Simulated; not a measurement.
# KTlO2: the cost of one run

Program: an electronic-structure code. Level of theory: DFT PBEsol, scalar-relativistic, plane waves, PAW. These are calculated values, not measurements.

## 1. The system as given

Symmetry: P6_3/mmc, No. 194, hexagonal system. The conventional cell has a = 4.311 Å, b = 4.311 Å, c = 8.581 Å, α = 90.00°, β = 90.00°, γ = 120.00°. K (site symmetry -6m2) is surrounded by 3 Tl at 2.49 Å and 8 O at 2.84 to 2.88 Å. Around Tl (site symmetry -6m2) lie 3 K at 2.49 Å and 6 O at 2.88 Å. O (site symmetry 3m) has 4 K at 2.84 to 2.88 Å and 4 O at 2.85 to 2.90 Å and 3 Tl at 2.88 Å in its first shell of neighbours.

Coordinates:

```
CELL_PARAMETERS angstrom
4.31106 0.00000 0.00000
-2.15553 3.73349 0.00000
0.00000 0.00000 8.58078
ATOMIC_POSITIONS crystal
K 0.33333 0.66667 0.25000
K 0.66667 0.33333 0.75000
Tl 0.00000 0.00000 0.25000
Tl 0.00000 0.00000 0.75000
O 0.33333 0.66667 0.58080
O 0.66667 0.33333 0.08080
O 0.33333 0.66667 0.91920
O 0.66667 0.33333 0.41920
```

This is candidate A: Na2MgPb type (P6_3/mmc, No. 194).

(A quick probe on a coarse mesh, which set the mesh and smearing, is not shown.)

## 3. A loose first relaxation (candidate A)

input.yaml reads:

```yaml
crystal:
  lattice:
    - [4.311060096, 0.0, 0.0]
    - [-2.155530048, 3.7334875603, 0.0]
    - [0.0, 0.0, 8.5807811238]
  atoms:
    - { symbol: K, position: [0.3333333333, 0.6666666667, 0.25] }
    - { symbol: K, position: [0.6666666667, 0.3333333333, 0.75] }
    - { symbol: Tl, position: [0.0, 0.0, 0.25] }
    - { symbol: Tl, position: [0.0, 0.0, 0.75] }
    - { symbol: O, position: [0.3333333333, 0.6666666667, 0.5808] }
    - { symbol: O, position: [0.6666666667, 0.3333333333, 0.0808] }
    - { symbol: O, position: [0.3333333333, 0.6666666667, 0.9192] }
    - { symbol: O, position: [0.6666666667, 0.3333333333, 0.4192] }
basis:
  ecutwfc: 420
kpoints:
  mp_grid: { grid: [6, 6, 2] }
hamiltonian:
  xc: pbesol
scf:
  occupations: { method: gaussian, width: 0.1 }
  lower_state_search: "off"
output:
  forces: true
  stress: true
  eigenvalues: true
relax:
  adjacent_minimum: "off"
  f_tol: 0.04
  max_steps: 70
  cell: { stress_tol: 0.4 }
```

Launch:

```bash
> dft run input.yaml --threads 1 --pin off --max-ram 2560MiB --backend cpu --events-out ev --progress --plain --runs-dir out
```

What time and memory should one allow on 1 thread of Arm Neoverse V1, shared host?

About 89 s, with a peak of 0.42 GiB.
